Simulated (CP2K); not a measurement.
# GeSiH5 (SMILES [SiH2][GeH3]): UPBE/TZV2P-MOLOPT-PBE-GTH (core potential)

Aim: the vertical doublet–quartet gap of GeSiH5 at UPBE/TZV2P-MOLOPT-PBE-GTH (core potential), from 2 runs. 

Program for the calculation: CP2K 2026.2.

1 further run of the same task is left out (set aside as unsound or not needed).

## 1. The structure to begin with

GeSiH5: 7 atoms, total charge 0, spin state doublet. As SMILES, `[SiH2][GeH3]`. Geometry: relaxed at PBE0-D4/def2-TZVP.

Bond lengths: Si1–Ge2 2.370 Å, Si1–H3 1.489 Å, Si1–H4 1.489 Å, Ge2–H5 1.537 Å, Ge2–H6 1.541 Å, Ge2–H7 1.537 Å. Angles: Si1–Ge2–H5 109.6°, Si1–Ge2–H6 112.0°, Si1–Ge2–H7 109.7°, Ge2–Si1–H3 113.4°, Ge2–Si1–H4 113.3°, H5–Ge2–H6 108.4°, H5–Ge2–H7 108.7°, H6–Ge2–H7 108.4°, H3–Si1–H4 109.6°.

## 2. The energy at UPBE/TZV2P-MOLOPT-PBE-GTH (core potential)

Contents of molecule.inp:

```
&GLOBAL
    PROJECT molecule
    RUN_TYPE ENERGY
    PRINT_LEVEL MEDIUM
&END GLOBAL

&FORCE_EVAL
    METHOD Quickstep
    &DFT
        BASIS_SET_FILE_NAME BASIS_MOLOPT_UZH
        POTENTIAL_FILE_NAME POTENTIAL_UZH
        MULTIPLICITY 2
        SPIN_POLARIZED T
        &QS
            METHOD GPW
            EPS_DEFAULT 1.0E-10
        &END QS
        &MGRID
            CUTOFF 400
            REL_CUTOFF 50
            NGRIDS 4
        &END MGRID
        &POISSON
            PERIODIC NONE
            POISSON_SOLVER MULTIPOLE
        &END POISSON
        &SCF
            SCF_GUESS ATOMIC
            EPS_SCF 1.0E-05
            MAX_SCF 40
            &OT
                MINIMIZER DIIS
                PRECONDITIONER FULL_ALL
            &END OT
            &OUTER_SCF
                EPS_SCF 1.0E-05
                MAX_SCF 2
            &END OUTER_SCF
        &END SCF
        &XC
            &XC_FUNCTIONAL PBE
            &END XC_FUNCTIONAL
        &END XC
        &PRINT
            &MOMENTS
                PERIODIC F
                REFERENCE COM
                MAX_MOMENT 1
            &END MOMENTS
            &MO_CUBES
                NLUMO 2
                NHOMO -1
                WRITE_CUBE F
            &END MO_CUBES
            &HIRSHFELD OFF
            &END HIRSHFELD
        &END PRINT
    &END DFT
    &SUBSYS
        &CELL
            ABC 10.2 10.7 9.6
            PERIODIC NONE
        &END CELL
        &COORD
            Si    -0.094700    -1.423600    -0.163400
            Ge     0.288700     0.914700    -0.097700
            H      0.173200    -2.103400     1.133900
            H     -1.456400    -1.784700    -0.645400
            H      0.037100     1.517100    -1.489000
            H     -0.633800     1.622900     0.913200
            H      1.746900     1.189100     0.302700
        &END COORD
        &TOPOLOGY
            &CENTER_COORDINATES
            &END CENTER_COORDINATES
        &END TOPOLOGY
        &KIND Si
            BASIS_SET TZV2P-MOLOPT-PBE-GTH-q4
            POTENTIAL GTH-PBE-q4
        &END KIND
        &KIND Ge
            BASIS_SET TZV2P-MOLOPT-PBE-GTH-q4
            POTENTIAL GTH-PBE-q4
        &END KIND
        &KIND H
            BASIS_SET TZV2P-MOLOPT-PBE-GTH-q1
            POTENTIAL GTH-PBE-q1
        &END KIND
    &END SUBSYS
&END FORCE_EVAL
```

The run is started by

```
OMP_NUM_THREADS=1 cp2k.psmp -i molecule.inp > molecule.out 2>&1
```

The program printed:

```text
CP2K| version string:                                       CP2K version 2026.2
[...]
 GLOBAL| Method name                                                        CP2K
[...]
 GLOBAL| Run type                                                         ENERGY
[...]
 DFT| Spin unrestricted (spin-polarized) Kohn-Sham calculation               UKS
 DFT| Multiplicity                                                             2
[...]
 DFT| Charge                                                                   0
[...]
 FUNCTIONAL| PBE:
 QS| Method:                                                                 GPW
[...]
 QS| Density cutoff [a.u.]:                                                200.0
[...]
 QS| Relative density cutoff [a.u.]:                                        25.0
[...]
                             - Atoms:                                          7
[...]
                             - Spherical basis functions:                    128
[...]
 Number of electrons:                                                          7
[...]
     1 OT DIIS     0.15E+00    5.9     0.04876391       -10.1356117056 -1.01E+01
[...]
    11 OT DIIS     0.15E+00    7.3     0.00000654       -10.7043947496 -7.44E-08
  *** SCF run converged in    11 steps ***
[...]
  Overlap energy of the core charge distribution:               0.00000191590662
  Self energy of the core charge distribution:                -25.64142222852397
  Core Hamiltonian energy:                                      6.46779824583172
  Hartree energy:                                              12.49901318561891
  Exchange-correlation energy:                                 -4.02978586840139
  Total energy:                                               -10.70439474956811
[...]
                     Mulliken Population Analysis
 #  Atom  Element  Kind  Atomic population (alpha,beta) Net charge  Spin moment
       1     Si       1         2.291234     1.387002     0.321764     0.904232
       2     Ge       2         1.951143     1.914794     0.134063     0.036349
       3     H        3         0.540649     0.529854    -0.070503     0.010795
       4     H        3         0.540751     0.529870    -0.070622     0.010881
       5     H        3         0.548739     0.553895    -0.102634    -0.005156
       6     H        3         0.578642     0.530721    -0.109363     0.047921
       7     H        3         0.548842     0.553864    -0.102706    -0.005022
 # Total charge and spin        7.000000     6.000000    -0.000000     1.000000
[...]
  Dipole moment [Debye]
    X=  0.2498635E-01 Y=  0.5287283E-01 Z= -0.7281125E-02  Total=      0.0589311
[...]
 WARNING : did not converge in ot_eigensolver
 number of iterations          299  exceeded maximum
 current gradient / target gradient   1.3073778886737774E-004  /    1.0000000000000001E-005
[...]
 WARNING : did not converge in ot_eigensolver
 number of iterations          299  exceeded maximum
 current gradient / target gradient   1.4251300188904973E-005  /    1.0000000000000001E-005
[...]
 HOMO - LUMO gap [eV] :    3.899598
 ENERGY| Total FORCE_EVAL ( QS ) energy [hartree]            -10.704394749568106
[...]
```

Run time: 90 s. Hardware: 1 thread of Intel Xeon at 2.50GHz (Skylake/Cascade Lake), shared host; peak memory 1.1 GiB.

## 3. The quartet, same level

Contents of gas.inp:

```
&GLOBAL
    PROJECT_NAME gas
    RUN_TYPE ENERGY
    PRINT_LEVEL MEDIUM
&END

&FORCE_EVAL
    METHOD QS
    &DFT
        BASIS_SET_FILE_NAME BASIS_MOLOPT_UZH
        POTENTIAL_FILE_NAME POTENTIAL_UZH
        MULTIPLICITY 4
        UNRESTRICTED_KOHN_SHAM T
        &QS
            METHOD GPW
            EPS_DEFAULT 1.0E-10
        &END
        &MGRID
            CUTOFF 400
            REL_CUTOFF 50
            NGRIDS 4
        &END
        ! no periodic images
        &POISSON
            PERIODIC NONE
            POISSON_SOLVER MULTIPOLE
        &END
        ! SCF settings
        &SCF
            SCF_GUESS ATOMIC
            EPS_SCF 1.0E-05
            MAX_SCF 40
            &OT
                MINIMIZER DIIS
                PRECONDITIONER FULL_ALL
            &END
            &OUTER_SCF
                EPS_SCF 1.0E-05
                MAX_SCF 2
            &END
        &END
        &XC
            &XC_FUNCTIONAL PBE
            &END
        &END
        ! extra output
        &PRINT
            &MOMENTS
                PERIODIC F
                REFERENCE COM
                MAX_MOMENT 1
            &END
            &MO_CUBES
                NLUMO 2
                NHOMO -1
                WRITE_CUBE F
            &END
            &HIRSHFELD OFF
            &END
        &END
    &END
    ! atoms, cell and kinds
    &SUBSYS
        &CELL
            ABC 10.2 10.7 9.6
            PERIODIC NONE
        &END
        &COORD
            Si    -0.094700    -1.423600    -0.163400
            Ge     0.288700     0.914700    -0.097700
            H      0.173200    -2.103400     1.133900
            H     -1.456400    -1.784700    -0.645400
            H      0.037100     1.517100    -1.489000
            H     -0.633800     1.622900     0.913200
            H      1.746900     1.189100     0.302700
        &END
        &TOPOLOGY
            &CENTER_COORDINATES
            &END
        &END
        &KIND Si
            BASIS_SET TZV2P-MOLOPT-PBE-GTH-q4
            POTENTIAL GTH-PBE-q4
        &END
        &KIND Ge
            BASIS_SET TZV2P-MOLOPT-PBE-GTH-q4
            POTENTIAL GTH-PBE-q4
        &END
        &KIND H
            BASIS_SET TZV2P-MOLOPT-PBE-GTH-q1
            POTENTIAL GTH-PBE-q1
        &END
    &END
&END
```

The run is started by

```
OMP_NUM_THREADS=1 cp2k.psmp -i gas.inp -o gas.out
```

The program printed, cut to the lines that bear on the results:

```text
CP2K| version string:                                       CP2K version 2026.2
[...]
 GLOBAL| Method name                                                        CP2K
[...]
 GLOBAL| Run type                                                         ENERGY
[...]
 DFT| Spin unrestricted (spin-polarized) Kohn-Sham calculation               UKS
 DFT| Multiplicity                                                             4
[...]
 DFT| Charge                                                                   0
[...]
 FUNCTIONAL| PBE:
 QS| Method:                                                                 GPW
[...]
 QS| Density cutoff [a.u.]:                                                200.0
[...]
 QS| Relative density cutoff [a.u.]:                                        25.0
[...]
                             - Atoms:                                          7
[...]
                             - Spherical basis functions:                    128
[...]
 Number of electrons:                                                          8
[...]
     1 OT DIIS     0.15E+00    5.8     0.04781359        -9.8632654472 -9.86E+00
[...]
     9 OT DIIS     0.15E+00    8.1     0.00000892       -10.4716043024 -7.74E-07
  *** SCF run converged in     9 steps ***
[...]
  Overlap energy of the core charge distribution:               0.00000191590662
  Self energy of the core charge distribution:                -25.64142222852397
  Core Hamiltonian energy:                                      6.60270212074967
  Hartree energy:                                              12.58708579124005
  Exchange-correlation energy:                                 -4.01997190176040
  Total energy:                                               -10.47160430238803
[...]
                     Mulliken Population Analysis
 #  Atom  Element  Kind  Atomic population (alpha,beta) Net charge  Spin moment
       1     Si       1         2.610202     1.077911     0.311886     1.532291
       2     Ge       2         2.395299     1.517875     0.086825     0.877424
       3     H        3         0.602274     0.456524    -0.058799     0.145750
       4     H        3         0.609301     0.451425    -0.060725     0.157876
[...]
  Dipole moment [Debye]
    X= -0.3338919E-01 Y=  0.9580873E-01 Z=  0.2757256E-01  Total=      0.1051399
[...]
 HOMO - LUMO gap [eV] :    1.172693
 ENERGY| Total FORCE_EVAL ( QS ) energy [hartree]            -10.471604302388030
[...]
```

Wall time 6.2 min (1 thread of Intel Xeon at 2.50GHz (Skylake/Cascade Lake), shared host); peak memory 1.1 GiB.

## 4. Summary of results

Level: UPBE/TZV2P-MOLOPT-PBE-GTH (core potential).

| quantity | value |
| --- | --- |
| doublet: total energy | -10.70439 Eh |
| doublet: dipole moment | 0.06 D |
| doublet: HOMO energy (highest over α and β) | -5.23 eV |
| doublet: LUMO energy (lowest over α and β) | -3.39 eV |
| doublet: ⟨S²⟩ | 0.755 |
| quartet: total energy | -10.47160 Eh |
| quartet: dipole moment | 0.11 D |
| quartet: HOMO energy (highest over α and β) | -1.30 eV |
| quartet: ⟨S²⟩ | 3.755 |
| vertical energy of the quartet above the doublet | 6.335 eV |

**Reading.** At this shape the quartet lies 6.33 eV (146 kcal/mol) above the doublet.
